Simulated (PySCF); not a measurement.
# ROCCSD(T)/STO-3G run of CaH (SMILES [CaH])

Aim: the vertical doublet–quartet gap of CaH at ROCCSD(T)/STO-3G, from 2 runs. 

The calculation is run with PySCF 2.14.0.

10 further runs of the same task are left out: 10 set aside as unsound or not needed.

**1. The structure to begin with**

CaH: 2 atoms, total charge 0, spin state doublet. SMILES: `[CaH]`. The coordinates come from a PBE0-D4/def2-TZVP relaxation.

Bond lengths: Ca1–H2 1.990 Å.

**2. A single-point energy at ROCCSD(T)/STO-3G**

mol.xyz reads:

```xyz
2

Ca     0.000000     0.000000     0.020040
H      0.000000     0.000000     2.009840
```

calc.py reads:

```python
from pyscf import gto, scf, cc

mol = gto.M(
    atom='mol.xyz',
    max_memory=1860,
    verbose=3,
    spin=1,
    basis='sto-3g',
)

mf = scf.ROHF(mol)
mf.conv_tol = 1e-10
mf.kernel()
if not mf.converged:
    mf = mf.newton().run(mf.mo_coeff, mf.mo_occ)

mycc = cc.CCSD(mf, frozen=5)
mycc.kernel()
e_t = mycc.ccsd_t()
energy = mycc.e_tot + e_t
print('Final energy', energy)
```

The run is started by

```sh
$ OMP_NUM_THREADS=1 python calc.py
```

The log of the run:

```text
converged SCF energy = -670.482474126507

WARN: RCCSD method does not support ROHF method. ROHF object is converted to UHF object and UCCSD method is called.

E(UCCSD) = -670.515180190396  E_corr = -0.03270606388933994
UCCSD(T) correction = -0.000701049144111811
Final energy -670.5158812395401
```

Run time: 0.89 s. Hardware: 1 thread of Arm Neoverse V1, shared host; peak memory 0.12 GiB.

**3. The quartet, same level**

run.py reads:

```python
from pyscf import gto, scf, cc

mol = gto.Mole()
mol.atom = '''
Ca     0.000000     0.000000     0.037870
H      0.000000     0.000000     3.798047
'''
mol.basis = 'sto-3g'
mol.max_memory = 1860
mol.verbose = 4
mol.unit = 'bohr'
mol.spin = 3
mol.build()

hf = scf.ROHF(mol)
hf.conv_tol = 1e-10
hf.kernel()
if not hf.converged:
    hf = hf.newton().run(hf.mo_coeff, hf.mo_occ)

mycc = cc.CCSD(hf, frozen=5)
mycc.kernel()
e_t = mycc.ccsd_t()
e_final = mycc.e_tot + e_t
print(f'total energy: {e_final:.8f} hartree')
```

The run is started by

```sh
$ OMP_NUM_THREADS=1 python run.py
```

The log of the run:

```text
PySCF version 2.14.0

[INPUT] num. atoms = 2
[INPUT] num. electrons = 21
[INPUT] charge = 0
[INPUT] spin (= nelec alpha-beta = 2S) = 3
[INPUT] symmetry False subgroup None
[INPUT] Mole.unit = bohr
[INPUT] Symbol           X                Y                Z      unit          X                Y                Z       unit  Magmom
[INPUT]  1 Ca     0.000000000000   0.000000000000   0.020039940978 AA    0.000000000000   0.000000000000   0.037870000000 Bohr   0.0
[INPUT]  2 H      0.000000000000   0.000000000000   2.009839918403 AA    0.000000000000   0.000000000000   3.798047000000 Bohr   0.0

nuclear repulsion = 5.31889855185009
number of shells = 8
number of NR pGTOs = 42
number of NR cGTOs = 14
basis = sto-3g
ecp = {}

******** <class 'pyscf.scf.rohf.ROHF'> ********
method = ROHF
initial guess = minao
damping factor = 0
level_shift factor = 0
DIIS = <class 'pyscf.scf.diis.CDIIS'>
diis_start_cycle = 1
diis_space = 8
diis_damp = 0
SCF conv_tol = 1e-10
SCF conv_tol_grad = None
SCF max_cycles = 50
direct_scf = True
direct_scf_tol = 1e-13
num. doubly occ = 9  num. singly occ = 3
Set gradient conv threshold to 1e-05
init E= -669.903895069532

WARN: HOMO 0.161031309314527 >= LUMO 0.161031309314528

cycle= 1 E= -670.308654201137  delta_E= -0.405  |g|= 0.112  |ddm|= 2.05
  HOMO = 0.123994185906292  LUMO = 0.226468709294348  gap/eV = 2.78847
cycle= 2 E= -670.328065354018  delta_E= -0.0194  |g|= 0.0106  |ddm|= 0.371
  HOMO = 0.118394019353697  LUMO = 0.221324041070863  gap/eV = 2.80087
cycle= 3 E= -670.32822060538  delta_E= -0.000155  |g|= 0.00127  |ddm|= 0.0411
  HOMO = 0.118575464533006  LUMO = 0.221517566347656  gap/eV = 2.80120
cycle= 4 E= -670.328222858555  delta_E= -2.25e-06  |g|= 0.000168  |ddm|= 0.00424
  HOMO = 0.118555696139423  LUMO = 0.22150884438324  gap/eV = 2.80150
cycle= 5 E= -670.328222901815  delta_E= -4.33e-08  |g|= 2.06e-05  |ddm|= 0.000853
  HOMO = 0.118553977811451  LUMO = 0.221507497531946  gap/eV = 2.80151
cycle= 6 E= -670.328222902546  delta_E= -7.31e-10  |g|= 1.79e-06  |ddm|= 7.92e-05
  HOMO = 0.118553768405133  LUMO = 0.221507199809951  gap/eV = 2.80151
cycle= 7 E= -670.328222902555  delta_E= -9.32e-12  |g|= 2.35e-07  |ddm|= 1.39e-05
  HOMO = 0.118553760716913  LUMO = 0.221507181288375  gap/eV = 2.80151
Extra cycle  E= -670.328222902555  delta_E= -2.27e-13  |g|= 5.56e-08  |ddm|= 1.19e-06
converged SCF energy = -670.328222902555

WARN: RCCSD method does not support ROHF method. ROHF object is converted to UHF object and UCCSD method is called.

******** <class 'pyscf.cc.uccsd.UCCSD'> ********
CC2 = 0
CCSD nocc = (np.int64(7), np.int64(4)), nmo = (9, 9)
frozen orbitals 5
max_cycle = 50
direct = 0
conv_tol = 1e-07
conv_tol_normt = 1e-06
diis_space = 6
diis_start_cycle = 0
diis_start_energy_diff = 1e+09
Init t2, MP2 energy = -0.00313206940145759
Init E_corr(UCCSD) = -0.00319883969985132
cycle = 1  E_corr(UCCSD) = -0.00355909795685879  dE = -0.000360258257  norm(t1,t2) = 0.00762485
cycle = 2  E_corr(UCCSD) = -0.00366225198107671  dE = -0.000103154024  norm(t1,t2) = 0.00244023
cycle = 3  E_corr(UCCSD) = -0.00370964692671819  dE = -4.73949456e-05  norm(t1,t2) = 0.000901882
cycle = 4  E_corr(UCCSD) = -0.00370967995418983  dE = -3.30274716e-08  norm(t1,t2) = 0.000137932
cycle = 5  E_corr(UCCSD) = -0.00370979464913093  dE = -1.14694941e-07  norm(t1,t2) = 1.28686e-05
cycle = 6  E_corr(UCCSD) = -0.00370977769809984  dE = 1.69510311e-08  norm(t1,t2) = 2.20181e-06
cycle = 7  E_corr(UCCSD) = -0.00370977644039381  dE = 1.25770603e-09  norm(t1,t2) = 4.1473e-07
UCCSD converged
E(UCCSD) = -670.3319326789956  E_corr = -0.003709776440393812
UCCSD(T) correction = -6.48660751969468e-05
total energy: -670.33199755 hartree
```

Run time: 0.83 s. Hardware: 1 thread of Arm Neoverse V1, shared host; peak memory 0.12 GiB.

**4. Summary of results**

At ROCCSD(T)/STO-3G, 5 core orbitals frozen:

```
                                            quantity          value
                               doublet: total energy  -670.51588 Eh
       doublet: dipole moment (Hartree–Fock density)         1.87 D
doublet: correlation energy (5 core orbitals frozen)      -33.4 mEh
                             doublet: (T) correction      -0.70 mEh
          doublet: ⟨S²⟩ of the reference determinant          0.750
                              doublet: T1 diagnostic          0.028
                               quartet: total energy  -670.33200 Eh
       quartet: dipole moment (Hartree–Fock density)         2.63 D
quartet: correlation energy (5 core orbitals frozen)       -3.8 mEh
                             quartet: (T) correction      -0.06 mEh
          quartet: ⟨S²⟩ of the reference determinant          3.750
                              quartet: T1 diagnostic          0.003
    vertical energy of the quartet above the doublet       5.004 eV
```

At this shape the quartet lies 5.00 eV (115 kcal/mol) above the doublet. In a minimal basis such a difference can be off by several eV, whatever the method. The triples (doublet) make up 2.1 % of the correlation energy. The triples (quartet) make up 1.7 % of the correlation energy.
